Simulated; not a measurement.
# 10 O2 in a periodic box: molecular dynamics

Purpose: to see how the packed molecules move, order and perhaps react. The start is relaxed first. Runs: 20 steps of 1 fs under a Langevin thermostat at 500 K; 30 steps of 1 fs under a Langevin thermostat at 500 K. The molecules were packed at random to 1.131 g/cm³.

Program: an electronic-structure code. Level of theory: DFT r2SCAN+D3(BJ), plane waves, PAW, scalar-relativistic, collinear spin. These are calculated values, not measurements.

### Step 1. The system as given

The cell holds 20 atoms (O20): a = 7.775 Å, b = 7.775 Å, c = 7.775 Å, α = 90.00°, β = 90.00°, γ = 90.00°.

Coordinates:

```xyz
20
Lattice="7.7750 0.0000 0.0000 0.0000 7.7750 0.0000 0.0000 0.0000 7.7750" Properties=species:S:1:pos:R:3 pbc="T T T"
O     5.6522    5.0287    4.7020
O     5.8303    4.4458    3.6153
O     2.8504    0.5867    3.1210
O     2.5229   -0.5604    2.7613
O     7.2196    2.1171    7.5028
O     7.8851    1.0648    7.5484
O     0.6878    5.4415    7.9232
O     0.7670    5.4408    6.6797
O     2.8704    2.7476    4.9986
O     3.5575    3.1756    4.0514
O     3.3365    1.7229    7.2990
O     3.5527    0.5001    7.1965
O     5.3571    7.5487    3.8125
O     6.5527    7.4251    4.1408
O     3.1115    3.9539    0.7815
O     3.5453    4.1239   -0.3741
O     4.9171    5.9666    1.5438
O     4.7295    6.2195    0.3383
O     4.9469    0.9054    1.5185
O     6.0854    0.4652    1.2682
```

### Step 2. Relaxing the start

Contents of input.yaml:

```yaml
accuracy: low
crystal:
  lattice:
    - [7.77498, 0.0, 0.0]
    - [0.0, 7.77498, 0.0]
    - [0.0, 0.0, 7.77498]
  atoms:
    - { symbol: O, position: [0.7269717, 0.6467859, 0.6047578], spin: 1.0 }
    - { symbol: O, position: [0.7498815, 0.5718113, 0.4649914], spin: 1.0 }
    - { symbol: O, position: [0.3666071, 0.0754575, 0.4014122], spin: 1.0 }
    - { symbol: O, position: [0.3244942, -0.0720816, 0.3551581], spin: 1.0 }
    - { symbol: O, position: [0.928566, 0.2722984, 0.9649978], spin: 1.0 }
    - { symbol: O, position: [1.0141642, 0.1369493, 0.9708516], spin: 1.0 }
    - { symbol: O, position: [0.0884637, 0.699878, 1.0190603], spin: 1.0 }
    - { symbol: O, position: [0.0986439, 0.699787, 0.859132], spin: 1.0 }
    - { symbol: O, position: [0.3691855, 0.3533921, 0.6429115], spin: 1.0 }
    - { symbol: O, position: [0.4575604, 0.4084322, 0.5210872], spin: 1.0 }
    - { symbol: O, position: [0.4291347, 0.2215987, 0.9387817], spin: 1.0 }
    - { symbol: O, position: [0.4569339, 0.0643281, 0.9255958], spin: 1.0 }
    - { symbol: O, position: [0.6890175, 0.9708962, 0.4903584], spin: 1.0 }
    - { symbol: O, position: [0.8427882, 0.9550042, 0.5325805], spin: 1.0 }
    - { symbol: O, position: [0.4001896, 0.5085453, 0.1005111], spin: 1.0 }
    - { symbol: O, position: [0.4559892, 0.5304008, -0.0481141], spin: 1.0 }
    - { symbol: O, position: [0.6324316, 0.7674163, 0.1985633], spin: 1.0 }
    - { symbol: O, position: [0.6082985, 0.7999429, 0.043514], spin: 1.0 }
    - { symbol: O, position: [0.6362638, 0.116448, 0.195306], spin: 1.0 }
    - { symbol: O, position: [0.7826859, 0.0598329, 0.163119], spin: 1.0 }
magnetization:
  spin_polarized: true
basis:
  ecutwfc: 500.0
kpoints:
  mp_grid: { grid: [1, 1, 1] }
hamiltonian:
  xc: r2scan
  dispersion: d3bj
scf:
  occupations: { method: fermi_dirac, width: 0.05 }
  lower_state_search: "off"
relax:
  f_tol: 0.3
  max_steps: 15
  adjacent_minimum: "off"
```

Command:

```sh
$ dft run input.yaml --threads 2 --pin off --max-ram 5120MiB --backend cpu --events-out ev --progress --plain --runs-dir out
```

What it wrote, shortened:

```text
Warning: the engine holds no damping parameters fitted to this dispersion correction and functional, so the run takes those fitted to r2scan beside the three-body term, which d3bj leaves out (hamiltonian.dispersion, under Limitations)
settings of this run that can trade accuracy for cost: accuracy: low. Do not mix this run's numbers with those of runs without the same settings; the input reference describes each key
Warning: RAYON_NUM_THREADS=2 ignored (pool sized by the plan → 2); use --threads N
[...]
Pseudopotentials: kind: paw
Pseudopotential: O, paw, valence charge 6, recommended cutoff 500 eV (meta_gga), O.paw
Functional definition: r2SCAN
[...]
Crystal: 20 atoms, lattice volume = 470.000 Å³
Basis set: ecut = 500 eV, 11837 PW (Γ), exchange–correlation on 180×180×180 points (27 copies of the dense FFT grid, shifted against one another)
[...]
spin-set hold released at iteration 5 (site moments contracting): the magnetisation degrees of freedom join the quasi-Newton model from the next iteration; the mixer history was flushed
[...]
relax step   1: F+E_penalty+E_count = -11318.47680295 eV  Δ(F+E_penalty+E_count) = +0.000e0 eV  max|allowed force component| = 3.302e0 eV/Å  Δτ_max = 0.0000 Å  (12 SCF iters, dr2 threshold 1.00e-4 eV, accepted)
[...]
Starting moments: Σ|m| = 20 μB on 20 of 20 sites; this step starts from the density that it was given
[...]
spin=Collinear: Resta preconditioning applied to the charge; magnetization (m = ρ↑ − ρ↓) channel mixes plain (no charge-response kernel on spin).
[...]
SCF iter   8: F=-11319.556023 eV  HF=-11319.555962 eV  |F-HF|=6.03e-5  |Δ(HF+E_count)|=   1.74e-4  Δρ=6.40e-5 (↑6.24e-5 ↓6.40e-5)  dr2=3.61e-5  dr2_τ=1.02e-6  dr2_m=1.05e-6  M=20.000 μB ∫|m|=20.720 μB  β_m=1.20  ethr=1.86e-7  ⟨swp⟩=2.5  Hψ=285  notcnv=0  defer=33  κ⁻¹=3.6e-6(r=7)
[...]
```

### Step 3. The log goes on: start relaxed

The log, continued:

```text
relax step   2: F+E_penalty+E_count = -11319.55602811 eV  Δ(F+E_penalty+E_count) = -1.079e0 eV  max|allowed force component| = 1.543e0 eV/Å  Δτ_max = 0.1948 Å  (9 SCF iters, dr2 threshold 1.00e-4 eV, accepted)
preconditioner: auto → Resta (q_TF=auto, 2.173 Å⁻¹)  ε∞=2.4  [insulator: Δε(μ)=2.357 eV  Ē_g=14.232 eV  σ=0.050 eV  W_gap=1.00  n_scr=80 (ndim 8)  ℏωp=17.1 eV  f_vac=0.438  D(μ)=0.00/eV (n_scr^D=0)  ε∞_Penn≈2.4]
spin=Collinear: Resta preconditioning applied to the charge; magnetization (m = ρ↑ − ρ↓) channel mixes plain (no charge-response kernel on spin).
relax step   3: F+E_penalty+E_count = -11319.93783682 eV  Δ(F+E_penalty+E_count) = -3.818e-1 eV  max|allowed force component| = 5.856e-1 eV/Å  Δτ_max = 0.1949 Å  (9 SCF iters, dr2 threshold 1.00e-4 eV, accepted)
preconditioner: auto → Resta (q_TF=auto, 2.173 Å⁻¹)  ε∞=2.5  [insulator: Δε(μ)=2.465 eV  Ē_g=14.177 eV  σ=0.050 eV  W_gap=1.00  n_scr=80 (ndim 8)  ℏωp=17.1 eV  f_vac=0.428  D(μ)=0.00/eV (n_scr^D=0)  ε∞_Penn≈2.5]
spin=Collinear: Resta preconditioning applied to the charge; magnetization (m = ρ↑ − ρ↓) channel mixes plain (no charge-response kernel on spin).
relax step   4: F+E_penalty+E_count = -11320.11896359 eV  Δ(F+E_penalty+E_count) = -1.811e-1 eV  max|allowed force component| = 1.079e0 eV/Å  Δτ_max = 0.1919 Å  (13 SCF iters, accepted)
preconditioner: auto → Resta (q_TF=auto, 2.173 Å⁻¹)  ε∞=2.5  [insulator: Δε(μ)=2.582 eV  Ē_g=14.194 eV  σ=0.050 eV  W_gap=1.00  n_scr=80 (ndim 8)  ℏωp=17.1 eV  f_vac=0.422  D(μ)=0.00/eV (n_scr^D=0)  ε∞_Penn≈2.5]
spin=Collinear: Resta preconditioning applied to the charge; magnetization (m = ρ↑ − ρ↓) channel mixes plain (no charge-response kernel on spin).
relax step   5: F+E_penalty+E_count = -11320.23032185 eV  Δ(F+E_penalty+E_count) = -1.114e-1 eV  max|allowed force component| = 4.425e-1 eV/Å  Δτ_max = 0.2000 Å  (9 SCF iters, dr2 threshold 1.00e-4 eV, accepted)
preconditioner: auto → Resta (q_TF=auto, 2.173 Å⁻¹)  ε∞=2.5  [insulator: Δε(μ)=2.686 eV  Ē_g=14.151 eV  σ=0.050 eV  W_gap=1.00  n_scr=80 (ndim 8)  ℏωp=17.1 eV  f_vac=0.418  D(μ)=0.00/eV (n_scr^D=0)  ε∞_Penn≈2.5]
spin=Collinear: Resta preconditioning applied to the charge; magnetization (m = ρ↑ − ρ↓) channel mixes plain (no charge-response kernel on spin).
relax step   6: F+E_penalty+E_count = -11320.20497633 eV  Δ(F+E_penalty+E_count) = +2.535e-2 eV  max|allowed force component| = 1.834e0 eV/Å  Δτ_max = 0.1956 Å  (13 SCF iters, rejected (line search))
preconditioner: auto → Resta (q_TF=auto, 2.173 Å⁻¹)  ε∞=2.4  [insulator: Δε(μ)=2.771 eV  Ē_g=14.363 eV  σ=0.050 eV  W_gap=1.00  n_scr=80 (ndim 8)  ℏωp=17.1 eV  f_vac=0.420  D(μ)=0.00/eV (n_scr^D=0)  ε∞_Penn≈2.4]
spin=Collinear: Resta preconditioning applied to the charge; magnetization (m = ρ↑ − ρ↓) channel mixes plain (no charge-response kernel on spin).
relax step   7: F+E_penalty+E_count = -11320.26430301 eV  Δ(F+E_penalty+E_count) = -3.398e-2 eV  max|allowed force component| = 2.612e-1 eV/Å  Δτ_max = 0.0978 Å  (12 SCF iters, accepted)
preconditioner: auto → Resta (q_TF=auto, 2.173 Å⁻¹)  ε∞=2.4  [insulator: Δε(μ)=2.788 eV  Ē_g=14.367 eV  σ=0.050 eV  W_gap=1.00  n_scr=80 (ndim 8)  ℏωp=17.1 eV  f_vac=0.419  D(μ)=0.00/eV (n_scr^D=0)  ε∞_Penn≈2.4]
spin=Collinear: Resta preconditioning applied to the charge; magnetization (m = ρ↑ − ρ↓) channel mixes plain (no charge-response kernel on spin).
relax step   8: F+E_penalty+E_count = -11320.28740849 eV  Δ(F+E_penalty+E_count) = -2.311e-2 eV  max|allowed force component| = 5.057e-1 eV/Å  Δτ_max = 0.0972 Å  (11 SCF iters, accepted)
preconditioner: auto → Resta (q_TF=auto, 2.173 Å⁻¹)  ε∞=2.4  [insulator: Δε(μ)=2.763 eV  Ē_g=14.265 eV  σ=0.050 eV  W_gap=1.00  n_scr=80 (ndim 8)  ℏωp=17.1 eV  f_vac=0.417  D(μ)=0.00/eV (n_scr^D=0)  ε∞_Penn≈2.4]
spin=Collinear: Resta preconditioning applied to the charge; magnetization (m = ρ↑ − ρ↓) channel mixes plain (no charge-response kernel on spin).
relax step   9: F+E_penalty+E_count = -11320.30369787 eV  Δ(F+E_penalty+E_count) = -1.629e-2 eV  max|allowed force component| = 7.871e-1 eV/Å  Δτ_max = 0.1487 Å  (12 SCF iters, accepted)
preconditioner: auto → Resta (q_TF=auto, 2.173 Å⁻¹)  ε∞=2.4  [insulator: Δε(μ)=2.766 eV  Ē_g=14.292 eV  σ=0.050 eV  W_gap=1.00  n_scr=80 (ndim 8)  ℏωp=17.1 eV  f_vac=0.417  D(μ)=0.00/eV (n_scr^D=0)  ε∞_Penn≈2.4]
spin=Collinear: Resta preconditioning applied to the charge; magnetization (m = ρ↑ − ρ↓) channel mixes plain (no charge-response kernel on spin).
relax step  10: F+E_penalty+E_count = -11320.33328321 eV  Δ(F+E_penalty+E_count) = -2.959e-2 eV  max|allowed force component| = 2.483e-2 eV/Å  Δτ_max = 0.1533 Å  (9 SCF iters, dr2 threshold 1.00e-4 eV, accepted)
preconditioner: auto → Resta (q_TF=auto, 2.173 Å⁻¹)  ε∞=2.4  [insulator: Δε(μ)=2.840 eV  Ē_g=14.439 eV  σ=0.050 eV  W_gap=1.00  n_scr=80 (ndim 8)  ℏωp=17.1 eV  f_vac=0.417  D(μ)=0.00/eV (n_scr^D=0)  ε∞_Penn≈2.4]
spin=Collinear: Resta preconditioning applied to the charge; magnetization (m = ρ↑ − ρ↓) channel mixes plain (no charge-response kernel on spin).
relax step  11: F+E_penalty+E_count = -11320.33328441 eV  Δ(F+E_penalty+E_count) = -1.201e-6 eV  max|allowed force component| = 2.479e-2 eV/Å  Δτ_max = 0.0000 Å  (5 SCF iters, accepted)
preconditioner: auto → Resta (q_TF=auto, 2.173 Å⁻¹)  ε∞=2.5  [insulator: Δε(μ)=2.533 eV  Ē_g=14.186 eV  σ=0.050 eV  W_gap=1.00  n_scr=80 (ndim 8)  ℏωp=17.1 eV  f_vac=0.414  D(μ)=0.00/eV (n_scr^D=0)  ε∞_Penn≈2.5]
spin=Collinear: Resta preconditioning applied to the charge; magnetization (m = ρ↑ − ρ↓) channel mixes plain (no charge-response kernel on spin).
relax step  12: F+E_penalty+E_count = -11320.18142620 eV  Δ(F+E_penalty+E_count) = +1.519e-1 eV  max|allowed force component| = 3.129e0 eV/Å  Δτ_max = 0.1977 Å  (13 SCF iters, rejected (line search))
preconditioner: auto → Resta (q_TF=auto, 2.173 Å⁻¹)  ε∞=2.4  [insulator: Δε(μ)=2.661 eV  Ē_g=14.375 eV  σ=0.050 eV  W_gap=1.00  n_scr=80 (ndim 8)  ℏωp=17.1 eV  f_vac=0.415  D(μ)=0.00/eV (n_scr^D=0)  ε∞_Penn≈2.4]
spin=Collinear: Resta preconditioning applied to the charge; magnetization (m = ρ↑ − ρ↓) channel mixes plain (no charge-response kernel on spin).
relax step  13: F+E_penalty+E_count = -11320.33842205 eV  Δ(F+E_penalty+E_count) = -5.138e-3 eV  max|allowed force component| = 2.523e-1 eV/Å  Δτ_max = 0.0964 Å  (12 SCF iters, accepted)
preconditioner: auto → Resta (q_TF=auto, 2.173 Å⁻¹)  ε∞=2.4  [insulator: Δε(μ)=2.841 eV  Ē_g=14.425 eV  σ=0.050 eV  W_gap=1.00  n_scr=80 (ndim 8)  ℏωp=17.1 eV  f_vac=0.416  D(μ)=0.00/eV (n_scr^D=0)  ε∞_Penn≈2.4]
spin=Collinear: Resta preconditioning applied to the charge; magnetization (m = ρ↑ − ρ↓) channel mixes plain (no charge-response kernel on spin).
Stability not checked: this state was not tested for a lower state beside it, because the mixer in use, unlike msr1, does not test its closes by its own steps (another_mixer; see scf.mixing.algorithm and scf.lower_state_search)
Magnetization: 20.0000 μB (70.0000 up, 50.0000 down)
Absolute magnetization: 20.7478 μB (∫|ρ↑−ρ↓|, with the PAW one-centre terms)
Spin contamination: 0.1002 ħ² per cell (⟨S²⟩ above its minimum at these occupations)
Per-site moments (μB) at R_I (Å): [(0.5751163551656133, 0.49777211829623885), (0.5720504087617243, 0.49777211829623885), (0.5757574946034493, 0.4985700877965966), (0.5748686735423972, 0.4985700877965966), (0.5756806140325301, 0.4988759267275204), (0.5759321177471456, 0.4988759267275204), (0.5716967208430387, 0.49743478570835165), (0.5747201099709431, 0.49743478570835165), (0.5744792434243945, 0.4981635196952127), (0.5751636363653577, 0.4981635196952127), (0.5709427610663831, 0.497271838426816), (0.5748530096317206, 0.497271838426816), (0.5702522662492532, 0.4976777357967571), (0.5771018208536294, 0.4976777357967571), (0.5758301269076735, 0.4981000265003922), (0.5726623360250961, 0.4981000265003922), (0.5740002917489749, 0.49778225522512304), (0.5731381056096488, 0.49778225522512304), (0.5738748307318337, 0.4976328185745646), (0.5727715258438497, 0.4976328185745646)]
Free energy (F): -11320.338422 eV
Harris-Foulkes:  -11320.338422 eV  (|F-HF|=1.08e-7)
Internal energy: -11320.338422 eV  (E = F + TS)
E sigma→0 (E₀):  -11320.338422 eV
Fermi energy:    -1.814863 eV
--- Per-component energies (eV) ---
  E_band       = -1554.708334
  E_kinetic    = 3429.447001
  E_local      = -11971.528778  (includes V_loc(G=0)·N_el)
  E_nonlocal   = 972.621802
[...]
  E_hartree    = 4326.248237
  E_xc         = -1416.030284
  E_vxc        = -2062.389209  (∫ρ·V_xc dr)
  E_paw        = -3189.973138  (= ΣΔE_a)
  E_vpaw       = -727.047096  (= ΣTr[D̂ρ^β])
  E_aug_tail   = 0.019374  (compensation charges beyond the density's cutoff)
  E_vtau       = 151.671736  (kinetic-family band-sum trace: ∫τ·v_τ [+ j·A + Jᵃ·Aᵃ] dr)
  E_ewald      = -3470.172572
  E_disp       = -0.331246  (pairwise vdW)
  E_core_change = -0.638818  (= ΣΔE_core)
  E_smearing   = -0.000000  (= −TS)
  E_closure    = -0.000000  (closes the sum)
  Σ components = -11320.338422   (vs F -11320.338422, Δ=0.00e0)
--- Forces (eV/Å), atoms counted from 1 ---
  atom   1  O      0.03510454    -0.04162564    -0.05694659
  atom   2  O     -0.04226745     0.03390784     0.06730398
  atom   3  O      0.05853115    -0.16162844    -0.14392858
  atom   4  O     -0.05628028     0.15742472     0.14248728
  atom   5  O      0.04983150    -0.24919208    -0.00956699
  atom   6  O     -0.04602998     0.25234648     0.01005611
  atom   7  O      0.00171542    -0.00021059    -0.00628698
  atom   8  O      0.00199137     0.00209072     0.00113162
  atom   9  O      0.11978695    -0.00798636    -0.04866033
  atom  10  O     -0.12427648     0.01067219     0.05080412
  atom  11  O      0.00525027     0.01719542     0.00280633
  atom  12  O     -0.00466393    -0.01891483    -0.00348898
  atom  13  O      0.05458909    -0.01400127    -0.00636652
  atom  14  O     -0.04946145     0.01087054    -0.00069201
  atom  15  O      0.02578923     0.02418039    -0.11428909
  atom  16  O     -0.03181713    -0.02603899     0.11138629
  atom  17  O     -0.01900183     0.03908033    -0.06731122
  atom  18  O      0.01765010    -0.03820096     0.07327310
  atom  19  O      0.04711444    -0.00617658     0.00744825
  atom  20  O     -0.04283111     0.01654737    -0.00819380
  max |Σ_I F_I| component: 9.66e-4 eV/Å
--- Relaxed structure (13 steps of the walk, 11 accepted, 0 SCFs on fresh bases) ---
  F+E_penalty+E_count = -11320.33842205 eV   max|allowed force component| = 2.523e-1 eV/Å
  atoms:
    - { symbol: O, position: [0.730721557834465, 0.5713594219932128, 0.672383220782104] }
    - { symbol: O, position: [0.8050966330090813, 0.4972985339081627, 0.5580499125683932] }
    - { symbol: O, position: [0.300326797416812, 0.006376171594930124, 0.41781629806602333] }
    - { symbol: O, position: [0.34323266224967075, -0.10170138528151006, 0.3146446195960456] }
    - { symbol: O, position: [0.9985824637755447, 0.32348727502773816, 0.8976350267425729] }
    - { symbol: O, position: [1.0252104289884412, 0.1705372213772034, 0.8879936102539597] }
    - { symbol: O, position: [0.07856332936146895, 0.7444846615031003, 0.9867981120748051] }
    - { symbol: O, position: [0.06938848418270503, 0.7355694818126411, 0.8322262000741173] }
    - { symbol: O, position: [0.25258876316083584, 0.40208799272239665, 0.576746825055717] }
    - { symbol: O, position: [0.3975330729332927, 0.39426047176827544, 0.5214607824818934] }
    - { symbol: O, position: [0.4372731722652896, 0.1259076257018801, 0.8680153332377059] }
    - { symbol: O, position: [0.39391345885798285, -0.0218981182104836, 0.8503016744002246] }
    - { symbol: O, position: [0.7014497617666939, 0.994360411282667, 0.5745204727327066] }
    - { symbol: O, position: [0.8503879068753623, 0.9513356818292283, 0.5677425796921208] }
    - { symbol: O, position: [0.3738065454782746, 0.48737990852960117, 0.10890288503740503] }
    - { symbol: O, position: [0.41714953763414925, 0.5192055510604159, -0.0367989794570811] }
    - { symbol: O, position: [0.7272455661998798, 0.7430459102347209, 0.20688101239660497] }
    - { symbol: O, position: [0.6933667514802225, 0.8222056055516692, 0.07774650114927684] }
    - { symbol: O, position: [0.6572659943591169, 0.2307637910757213, 0.21826857063182004] }
    - { symbol: O, position: [0.8051682121707112, 0.19105728651843, 0.24324094248358594] }
settings of this run that can trade accuracy for cost: accuracy: low. Do not mix this run's numbers with those of runs without the same settings; the input reference describes each key
```

Wall time 6.4 min (2 threads of Arm Neoverse V1, shared host); peak memory 0.96 GiB.

Relaxation path:

```
step  energy from step 1 (eV/cell)  largest force component (eV/Å)
   1                        0.0000                          3.3023
   2                       -1.0792                          1.5426
   3                       -1.4610                          0.5856
   4                       -1.6422                          1.0787
   5                       -1.7535                          0.4425
  6x                       -1.7282                          1.8338
   7                       -1.7875                          0.2612
   8                       -1.8106                          0.5057
   9                       -1.8269                          0.7871
  10                       -1.8565                          0.0248
  11                       -1.8565                          0.0248
 12x                       -1.7046                          3.1286
  13                       -1.8616                          0.2523
```

Step 1 is the start. Step 11 solves the same geometry again. 2 steps were tried and not accepted (marked x).

The atom that moved most is O20, by 1.21 Å.

(Continued in part 2 of 3.)
